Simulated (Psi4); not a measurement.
# C2H6BFN (SMILES [CH2]N(C)BF): a chain of runs, part 2 of 2

Psi4 1.11. Earlier steps stand in the parts before.

## 6. The singlet anion: a structure relaxation at CAM-B3LYP/def2-SVPD (density fitting) (run 5)

input.in

```
memory 1600 MB

molecule geom {
  -1 1
  C
  N 1 1.382419
  C 2 1.457891 1 116.41944
  B 2 1.406258 1 122.01394 3 179.99498
  F 4 1.342943 2 119.05398 1 -179.99297
  H 1 1.084813 2 118.86879 4 -0.00496
  H 1 1.085392 6 122.0666 2 179.97287
  H 3 1.09283 2 109.90145 1 -179.99174
  H 3 1.09905 8 109.028 2 -120.87026
  H 3 1.09905 8 109.02835 9 -118.25807
  H 4 1.197823 5 119.08389 8 179.99677
  symmetry c1
}

set basis def2-SVPD
set reference rks
set geom_maxiter 50

result, w = optimize("cam-b3lyp", return_wfn=True)
```

The run is started by

```bash
$ psi4 -n 1 input.in input.out
```

input.out:

```text
[...]
  Running in c1 symmetry.
[...]
  Nuclear repulsion =  166.055122380949342
[...]
  Multiplicity = 1
[...]
  Nalpha       = 20
  Nbeta        = 20
[...]
    Number of basis functions: 151
[...]
   @DF-RKS iter   1:  -258.58859323367693   -3.29936e-01   5.69166e-03 ADIIS/DIIS
[...]
   @DF-RKS iter   8:  -259.01544904033091   -1.25056e-11   7.81004e-09 DIIS
[...]
  @DF-RKS Final Energy:  -259.01544904033091
   => Energetics <=
    Nuclear Repulsion Energy =            163.8679436361074124
    One-Electron Energy =                -685.5725550319272088
    Two-Electron Energy =                 287.8406368729960718
    DFT Exchange-Correlation Energy =     -25.1514745175071042
    Empirical Dispersion Energy =           0.0000000000000000
    VV10 Nonlocal Energy =                  0.0000000000000000
    Total Energy =                       -259.0154490403308500
[...]
 Multipole Moments:
 ------------------------------------------------------------------------------------
     Multipole            Electronic (a.u.)      Nuclear  (a.u.)        Total (a.u.)
 ------------------------------------------------------------------------------------
 L = 1.  Multiply by 2.5417464519 to convert [e a0] to [Debye]
 Dipole X            :          1.1710045           -1.4913048           -0.3203002
 Dipole Y            :          4.4720993           -4.4963129           -0.0242136
 Dipole Z            :          7.8770625           -5.8215687            2.0554939
 Magnitude           :                                                    2.0804407
[...]
  -Total Gradient:
     Atom            X                  Y                   Z
    ------   -----------------  -----------------  -----------------
       1       -0.000008946953    -0.000019801288     0.000004095403
       2       -0.000002168278     0.000073740606    -0.000074984150
       3       -0.000029350336    -0.000016399341     0.000057517821
       4        0.000018551428    -0.000029312559     0.000039166655
       5        0.000009457400     0.000034971700    -0.000033164738
       6        0.000007360239     0.000005190308    -0.000020556730
       7       -0.000024910563    -0.000015701778    -0.000000945867
       8        0.000026620845     0.000029418077    -0.000005147700
       9        0.000012619824     0.000027389247    -0.000009442486
      10        0.000016751586    -0.000002507822     0.000002056321
      11        0.000006000832     0.000024428230    -0.000016395374
[...]
    Final optimized geometry and variables:
    Molecular point group: c1
    Full point group: C1
    Geometry (in Angstrom), charge = -1, multiplicity = 1:
    C
    N             1    1.484004
    C             2    1.444022      1  112.680885
    B             2    1.371431      1  126.146420      3  173.920987
    F             4    1.391438      2  121.119266      1 -169.239096
    H             1    1.105569      2  107.224081      4    4.416918
    H             1    1.113717      6  105.819791      2  113.723536
    H             3    1.099348      2  111.369118      1  179.894829
    H             3    1.103930      8  108.930449      2 -121.174440
    H             3    1.102699      8  110.463886      9 -116.728698
    H             4    1.207989      5  114.791137      8  175.485204
[...]
```

Standard output:

```text
Optimizer: Optimization complete!
```

Wall time 6.1 min (1 thread of AMD EPYC 7R43 (Zen 3), shared host); peak memory 1 GiB.

Step by step:

| step | energy from the first frame kept (eV) | largest force (eV/Å) |
| --- | --- | --- |
| 0 | 0.0000 | 2.3960 |
| 1 | -0.1803 | 1.0327 |
| 2 | -0.1959 | 0.2808 |
| 3 | -0.1975 | 0.1019 |
| 4 | -0.1986 | 0.1161 |
| 5 | -0.4275 | 1.3869 |
| 6 | -0.3063 | 1.6503 |
| 7 | -0.4769 | 1.1598 |
| 8 | -0.5594 | 0.5754 |
| 9 | -0.5834 | 0.5646 |
| 10 | -0.6104 | 0.5521 |
| 11 | -0.6190 | 0.4208 |
| 12 | -0.6232 | 0.1411 |
| 13 | -0.6239 | 0.0986 |
| 14 | -0.6242 | 0.0488 |
| 15 | -0.6242 | 0.0185 |
| 16 | -0.6243 | 0.0054 |

After the run. Bond lengths: C1–N2 1.484 Å, N2–C3 1.444 Å, N2–B4 1.371 Å, B4–F5 1.391 Å, C1–H6 1.106 Å, C1–H7 1.114 Å, C3–H8 1.099 Å, C3–H9 1.104 Å, C3–H10 1.103 Å, B4–H11 1.208 Å. Some angles: C1–N2–C3 112.7°, C1–N2–B4 126.1°, C3–N2–B4 120.9°, N2–B4–F5 121.1°, N2–C1–H6 107.2°, N2–C1–H7 106.8°, N2–C3–H8 111.4°, N2–C3–H9 109.7°, N2–C3–H10 109.6°, N2–B4–H11 124.1°.

## 7. Summary of results

The summary covers parts 1 to 2.

| quantity | value |
| --- | --- |
| run 1, UCAM-B3LYP/def2-SVPD: total energy at the end | -259.01645 Eh |
| run 1, UCAM-B3LYP/def2-SVPD: dipole moment | 1.85 D |
| run 1, UCAM-B3LYP/def2-SVPD: HOMO energy (highest over α and β) | -6.38 eV |
| run 1, UCAM-B3LYP/def2-SVPD: LUMO energy (lowest over α and β) | -0.11 eV |
| run 1, UCAM-B3LYP/def2-SVPD: ⟨S²⟩ | 0.755 |
| singlet cation, run 2: total energy | -258.74589 Eh |
| singlet cation, run 2: HOMO energy | -17.11 eV |
| singlet cation, run 2: LUMO energy | -8.29 eV |
| singlet cation, run 2: HOMO–LUMO gap | 8.83 eV |
| singlet cation, run 3: total energy at the end | -258.76485 Eh |
| singlet cation, run 3: HOMO energy | -17.38 eV |
| singlet cation, run 3: LUMO energy | -7.28 eV |
| singlet cation, run 3: HOMO–LUMO gap | 10.10 eV |
| singlet anion, run 4: total energy | -258.99251 Eh |
| singlet anion, run 4: HOMO energy | 1.32 eV |
| singlet anion, run 4: LUMO energy | 4.95 eV |
| singlet anion, run 4: HOMO–LUMO gap (to an unbound level, set by the basis) | 3.63 eV |
| singlet anion, run 5: total energy at the end | -259.01545 Eh |
| singlet anion, run 5: HOMO energy | -0.09 eV |
| singlet anion, run 5: LUMO energy | 4.85 eV |
| singlet anion, run 5: HOMO–LUMO gap (to an unbound level, set by the basis) | 4.94 eV |
| adiabatic electron affinity (to the singlet anion, no zero-point term) | -0.027 eV |
| adiabatic ionisation energy (to the singlet cation, no zero-point term) | 6.846 eV |

The adiabatic electron affinity (to the singlet anion, no zero-point term) is −0.03 eV (−0.6 kcal/mol). A negative value puts this state of the anion above the relaxed parent: the electron is not bound at this level, and such a value depends on the basis. The adiabatic ionisation energy (to the singlet cation, no zero-point term) is 6.85 eV (661 kJ/mol). The optimisation (run 1, UCAM-B3LYP/def2-SVPD) took 5 steps and changed the energy by -0.006 eV. The optimisation (singlet cation, run 3) took 7 steps and changed the energy by -0.516 eV. The HOMO (singlet anion, run 4) lies at positive energy, 1.32 eV; only total energies tell whether the electron is bound.
